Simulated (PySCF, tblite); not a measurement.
# C₆H₇BrF radical: geometry, infrared bands and EPR parameters

Aim: predict the infrared bands and EPR parameters of C₆H₇BrF radical (`FC1=C(Br)C[CH]CC1`).

Programs: tblite 0.8.0 and PySCF 2.14.0, with density-fitted response routines of our own. Each step states its level of theory. These are calculated values for one molecule in the gas phase, unless marked as measured. Atoms are numbered from 0 throughout.

### 1 Starting geometry

15 atoms, charge 0, multiplicity 2; geometry from: force field or distance geometry start.

Bonds of the start (Å): F0–C1 1.35, C1–C2 1.35, C2–Br3 1.92, C2–C4 1.49, C4–C5 1.52, C5–C6 1.50, C6–C7 1.52, C7–C1 1.50, C4–H8 1.12, C4–H9 1.12, C5–H10 1.11, C6–H11 1.12, C6–H12 1.12, C7–H13 1.09, C7–H14 1.10.

### 2 Relaxing the molecule with GFN2-xTB

Job settings and geometry (Å):

```
{"job": {"kind": "relax", "xc": "GFN2-xTB", "basis": "xTB"}, "charge": 0, "multiplicity": 2}
F     -0.267700     2.627000     0.666000
C     -0.070100     1.306800     0.473500
C      1.147000     0.771800     0.262800
Br     2.705100     1.886200     0.168000
C      1.267300    -0.696900     0.078800
C      0.174000    -1.202900    -0.848800
C     -1.085800    -0.396500    -0.824400
C     -1.193300     0.307200     0.522500
H      2.291300    -0.894300    -0.340600
H      1.127000    -1.233700     1.051300
H     -0.086200    -2.244600    -0.566500
H     -2.003600    -0.980100    -1.080300
H     -0.934000     0.439700    -1.548500
H     -2.164900     0.770300     0.702100
H     -0.910400    -0.452100     1.262100
```

Launch:

```sh
$ OMP_NUM_THREADS=1 python probes_run.py task.json out
```

The driver reads the jobs from task.json and runs them one after another.

Output:

```text
step      E/eV     max force
  0    -683.55768    2.340
  1    -683.72133    1.252
  2    -683.82665    0.939
  3    -683.89556    0.675
  4    -683.93043    0.473
  5    -683.95635    0.485
  6    -683.98744    0.503
  7    -684.01673    0.575
  8    -684.04165    0.445
  9    -684.06278    0.342
 10    -684.08531    0.481
 11    -684.11098    0.588
 12    -684.13537    0.421
 13    -684.15225    0.363
 14    -684.16564    0.274
 15    -684.18071    0.402
 16    -684.19283    0.340
 17    -684.20092    0.487
 18    -684.20395    0.451
 19    -684.21318    0.244
 20    -684.22021    0.156
 21    -684.22767    0.150
 22    -684.23146    0.129
 23    -684.23469    0.138
 24    -684.23705    0.175
 25    -684.24096    0.135
 26    -684.24393    0.143
 27    -684.24709    0.154
 28    -684.25105    0.170
 29    -684.25572    0.201
 30    -684.26010    0.162
 31    -684.26346    0.127
 32    -684.26588    0.118
 33    -684.26793    0.129
 34    -684.26962    0.104
 35    -684.27080    0.074
 36    -684.27171    0.070
 37    -684.27255    0.069
 38    -684.27322    0.053
 39    -684.27360    0.036
 40    -684.27382    0.040
 41    -684.27403    0.040
 42    -684.27431    0.043
 43    -684.27459    0.042
 44    -684.27478    0.033
 45    -684.27489    0.023
 46    -684.27499    0.023
 47    -684.27509    0.024
 48    -684.27520    0.026
 49    -684.27530    0.027
 50    -684.27541    0.027
 51    -684.27555    0.028
 52    -684.27572    0.033
 53    -684.27592    0.033
 54    -684.27615    0.035
 55    -684.27640    0.041
 56    -684.27672    0.044
 57    -684.27710    0.048
 58    -684.27755    0.063
 59    -684.27804    0.064
 60    -684.27858    0.064
 61    -684.27911    0.065
 62    -684.27963    0.065
 63    -684.28008    0.059
 64    -684.28058    0.060
 65    -684.28126    0.075
 66    -684.28231    0.105
 67    -684.28342    0.109
 68    -684.28437    0.111
 69    -684.28523    0.114
 70    -684.28618    0.072
 71    -684.28726    0.085
 72    -684.28798    0.083
 73    -684.28870    0.061
 74    -684.28934    0.068
 75    -684.29033    0.088
 76    -684.29095    0.096
 77    -684.29156    0.073
 78    -684.29193    0.044
 79    -684.29214    0.030
 80    -684.29227    0.025
 81    -684.29245    0.025
 82    -684.29255    0.029
 83    -684.29265    0.024
 84    -684.29271    0.016
 85    -684.29274    0.011
 86    -684.29276    0.008
```

Step by step: (not every step is listed)

```tsv
step	energy from step 0 (eV)	largest force (eV/Å)
0	0.0000	2.3396
1	-0.1636	1.2518
2	-0.2690	0.9392
3	-0.3379	0.6751
4	-0.3727	0.4735
5	-0.3987	0.4854
6	-0.4298	0.5031
7	-0.4591	0.5749
8	-0.4840	0.4448
15	-0.6230	0.4017
22	-0.6738	0.1290
29	-0.6980	0.2007
36	-0.7140	0.0699
43	-0.7169	0.0421
50	-0.7177	0.0274
57	-0.7194	0.0477
64	-0.7229	0.0605
71	-0.7296	0.0855
78	-0.7342	0.0441
81	-0.7348	0.0255
82	-0.7349	0.0287
83	-0.7350	0.0236
84	-0.7350	0.0158
85	-0.7351	0.0108
86	-0.7351	0.0079
```

Close pairs (by a distance rule), those that changed most:

```tsv
bond	before (Å)	after (Å)	change (Å)
C4–C5	1.520	1.479	-0.041
C5–H10	1.110	1.074	-0.036
C6–H11	1.117	1.090	-0.027
C4–H9	1.120	1.098	-0.022
C4–H8	1.124	1.104	-0.020
C1–C2	1.346	1.326	-0.020
C5–C6	1.496	1.477	-0.019
C6–H12	1.117	1.101	-0.016
```

The next job starts from the end point, and lists it.

### 3 Infrared spectrum with GFN2-xTB

Job settings and geometry (Å):

```
{"job": {"kind": "ir", "xc": "GFN2-xTB", "basis": "xTB"}, "charge": 0, "multiplicity": 2}
F     -0.190021     2.506500     1.089912
C     -0.041635     1.249066     0.621292
C      1.158456     0.733147     0.393580
Br     2.747004     1.745545     0.704379
C      1.366032    -0.661144    -0.107198
C      0.095706    -1.341325    -0.440520
C     -1.120215    -0.545750    -0.707314
C     -1.321812     0.515604     0.385940
H      2.030320    -0.614344    -0.987156
H      1.923893    -1.237109     0.642590
H      0.103726    -2.405080    -0.589361
H     -1.998757    -1.188066    -0.772978
H     -1.023816    -0.019127    -1.669128
H     -2.091427     1.234925     0.098449
H     -1.641869     0.035148     1.315599
```

Output:

```text
mode    cm-1     km/mol
  1      73.3      3.46
  2     112.4      0.11
  3     161.2      1.99
  4     189.7      3.37
  5     254.1      3.76
  6     287.7      1.04
  7     340.3     25.27
  8     416.8      1.40
  9     439.7      2.54
 10     472.4      1.29
 11     534.3      1.36
 12     693.0     14.60
 13     818.4     13.88
 14     873.9      6.52
 15     919.6      2.71
 16     966.7     19.65
 17    1004.7      3.23
 18    1013.0      0.93
 19    1097.0     54.14
 20    1116.0      1.69
 21    1143.1      2.00
 22    1153.2     11.36
 23    1182.3     25.30
 24    1212.4     18.16
 25    1272.7     12.40
 26    1306.2     11.03
 27    1316.4     16.48
 28    1343.7     20.95
 29    1430.2      5.92
 30    1452.9      3.59
 31    1458.4      5.97
 32    1717.5     17.28
 33    2807.1     14.02
 34    2842.4     21.86
 35    2906.3     21.36
 36    2946.2     18.12
 37    2984.5     14.75
 38    2999.1     34.12
 39    3134.7     26.61
```

Which atoms move in the most intense modes:

```tsv
cm⁻¹	km/mol	atoms
340	25.3	H10 45 %, C5 30 %
1097	54.1	H14 16 %, C1 13 %, C2 13 %, H10 10 %
1182	25.3	C1 43 %, H14 17 %, H12 10 %
1344	20.9	C5 27 %, C6 13 %, C7 13 %, H13 13 %
2842	21.9	H12 93 %
2906	21.4	H9 88 %
2999	34.1	H11 91 %
3135	26.6	H10 92 %
```

### 4 EPR parameters: B3LYP/def2-TZVP-core+pcH-1

Same as in step 3 but for these lines:

```diff
@@ -1,2 +1,2 @@
-{"job": {"kind": "ir", "xc": "GFN2-xTB", "basis": "xTB"}, "charge": 0, "multiplicity": 2}
+{"job": {"kind": "epr", "basis": "pcH-1"}, "charge": 0, "multiplicity": 2}
 F     -0.190021     2.506500     1.089912
```

Level: UKS B3LYP, def2-TZVP-core on Br, pcH-1 on C F H, non-relativistic, mean-field spin-orbit, GIAO.

Output:

```text
UKS, coarse grid
  cycle   1  E = -2906.76122990  |g| = 1.60e+00
  cycle   2  E = -2906.74195976  |g| = 7.18e-01
  cycle   3  E = -2906.78946498  |g| = 4.52e-01
  cycle   4  E = -2906.84287367  |g| = 8.30e-02
  cycle   5  E = -2906.84428175  |g| = 2.01e-02
  cycle   6  E = -2906.84442399  |g| = 6.13e-03
  cycle   7  E = -2906.84444333  |g| = 2.42e-03
  cycle   8  E = -2906.84444389  |g| = 9.46e-04
UKS, final grid
  cycle   1  E = -2906.84445840  |g| = 1.67e-03
  cycle   2  E = -2906.84445442  |g| = 3.33e-03
  cycle   3  E = -2906.84445975  |g| = 1.88e-04
  cycle   4  E = -2906.84445977  |g| = 6.29e-05
  cycle   5  E = -2906.84445977  |g| = 4.19e-05
  cycle   6  E = -2906.84445977  |g| = 1.55e-05
E = -2906.84445977 Eh   <S^2> = 0.7539 (exact 0.7500)
g shifts (ppm)      1          2          3
  rmc          -140       -140       -140
  gc             32          3         20
  oz_so        -258        404       1344
  total        -366        267       1224
hyperfine (MHz)  atom isotope    a_iso     a_fc   dipolar eigenvalues
    0   19F       7.62       7.63     -3.61     -1.04      4.66
    1   13C      -2.89      -2.90     -1.23     -0.39      1.62
    2   13C       9.04       9.00     -1.62     -0.33      1.95
    3  79Br      -1.84      -1.61     -5.54     -1.19      6.73
    4   13C     -32.15     -32.16     -2.34      0.01      2.33
    5   13C      92.37      92.57    -81.27    -80.71    161.98
    6   13C     -33.24     -33.25     -1.95     -0.31      2.26
    7   13C      44.21      44.22     -3.26     -2.92      6.18
    8    1H     134.02     134.01     -5.51     -2.99      8.50
    9    1H      59.85      59.85     -4.78     -4.63      9.41
   10    1H     -63.99     -63.98    -38.84     -0.20     39.05
   11    1H      12.11      12.11     -5.23     -3.92      9.15
   12    1H     134.69     134.69     -5.47     -3.20      8.67
   13    1H       5.33       5.33     -2.61     -1.61      4.22
   14    1H      -3.68      -3.68     -4.42     -2.20      6.62
```

Wall time 3 min (1 thread of Intel Xeon Platinum 8375C at 2.90GHz, shared host); peak memory 1.4 GiB.

Principal g values 2.00195, 2.00259, 2.00354; g(iso) = 2.00269, against 2.00232 for a free electron.

Hyperfine couplings; where a row names several nuclei, a(iso) is their mean (it holds for fast rotation or exchange) and the dipolar term the largest among them:

```tsv
nuclei	isotope	a(iso) (MHz)	a(iso) (G, at g = 2.0023)	largest dipolar term (MHz)
H8, H9	1H	96.9	34.6	9.4
C5	13C	92.4	33.0	162.0
H11, H12	1H	73.4	26.2	9.2
H10	1H	-64.0	-22.8	39.0
C7	13C	44.2	15.8	6.2
C6	13C	-33.2	-11.9	2.3
C4	13C	-32.2	-11.5	-2.3
C2	13C	9.0	3.2	2.0
F0	19F	7.6	2.7	4.7
C1	13C	-2.9	-1.0	1.6
Br3	79Br	-1.8	-0.7	6.7
H13, H14	1H	0.8	0.3	6.6
```

Mulliken spin populations:

F0 0.00; C1 0.00; C2 0.01; Br3 0.00; C4 -0.08; C5 1.03; C6 -0.08; C7 0.03; H8 0.06; H9 0.02; H10 -0.05; H11 0.00; H12 0.06; H13 0.01; H14 0.00

In first order the couplings over 0.8 MHz of 1H, 19F, 79Br give 432 distinct lines over 149.7 G, if the averaged nuclei exchange fast; the same motion can average rows kept apart here too.

Orbitals, density, ELF and potential are computed afterwards from the orbital file.

ELF in a plane through or near 10 of the atoms.

Values, 10 rows by 14 columns:
```
0.00 0.00 0.00 0.00 0.00 0.00 0.00 0.00 0.00 0.00 0.00 0.00 0.00 0.00
0.00 0.00 0.00 0.00 0.00 0.00 0.03 0.07 0.02 0.00 0.01 0.00 0.00 0.00
0.00 0.00 0.00 0.00 0.02 0.01 0.66 0.76 0.68 0.01 0.65 0.48 0.07 0.00
0.00 0.00 0.00 0.42 0.99 0.71 0.18 0.77 0.12 0.32 0.40 0.61 0.46 0.02
0.00 0.00 0.00 0.05 0.67 0.15 0.72 0.50 0.25 0.68 0.40 0.78 0.75 0.07
0.00 0.00 0.00 0.19 0.53 0.59 0.56 0.10 0.89 0.62 0.06 0.51 0.35 0.01
0.00 0.00 0.01 0.98 1.00 0.56 0.68 0.37 0.48 0.72 0.15 0.00 0.00 0.00
0.00 0.00 0.00 0.02 0.03 0.07 0.93 0.90 0.03 0.04 0.02 0.00 0.00 0.00
0.00 0.00 0.00 0.00 0.00 0.02 0.47 0.38 0.01 0.00 0.00 0.00 0.00 0.00
0.00 0.00 0.00 0.00 0.00 0.00 0.00 0.00 0.00 0.00 0.00 0.00 0.00 0.00
```
The map spans 11.2 Å across and 10.7 Å up, centred on the molecule. Atoms in the plane (x, y in Å): F0 (0.3, 2.7), C1 (0.2, 1.4), C2 (1.3, 0.6), Br3 (3.0, 1.4), C4 (1.3, -0.9), C5 (-0.1, -1.4), C6 (-1.3, -0.6), C7 (-1.2, 0.8), H11 (-2.2, -1.1), H13 (-1.9, 1.5).

On the surface of density 0.002 e/bohr³ the electrostatic potential runs from -1.03 V near F0 to 0.93 V near H10.

The spin density lies nearest to C5 64 %; H10 10 %.

### 5 Outcome

| quantity | value |
| --- | --- |
| strongest single infrared mode (GFN2-xTB) | 1097 cm⁻¹, 54 km/mol |
| zero-point energy (GFN2-xTB) | 69.2 kcal/mol |
| g(iso) (B3LYP) | 2.00269 |
| ⟨S²⟩ | 0.754 (exact 0.75) |
| largest a(iso) (averaged by class) | 1H on H8, H9, 96.9 MHz |
| potential on the surface of density 0.002 e/bohr³, 1st and 99th percentile | -1.03 V and 0.93 V |

In words: Over 86 steps the energy fell by 0.735 eV; of the close pairs, C4–C5 changed most, 1.520 to 1.479 Å. No mode is imaginary among the 39: a minimum at this level. The strongest single mode, at 1097 cm⁻¹, has its largest shares on H14, C1, C2 and H10 (the list is cut at 4 atoms). GFN2-xTB is a fitted tight-binding method: band positions and strengths are rough. Its intensities can rank the bands wrongly. C5 carries the largest spin population, 1.03 e. The isotropic g lies 0.4 ppt above the free-electron value. The hyperfine terms hold no scalar relativity, which the heavier nuclei need. The conformer search found further structures of the same energy, which may be mirror or relabelled copies of this one.
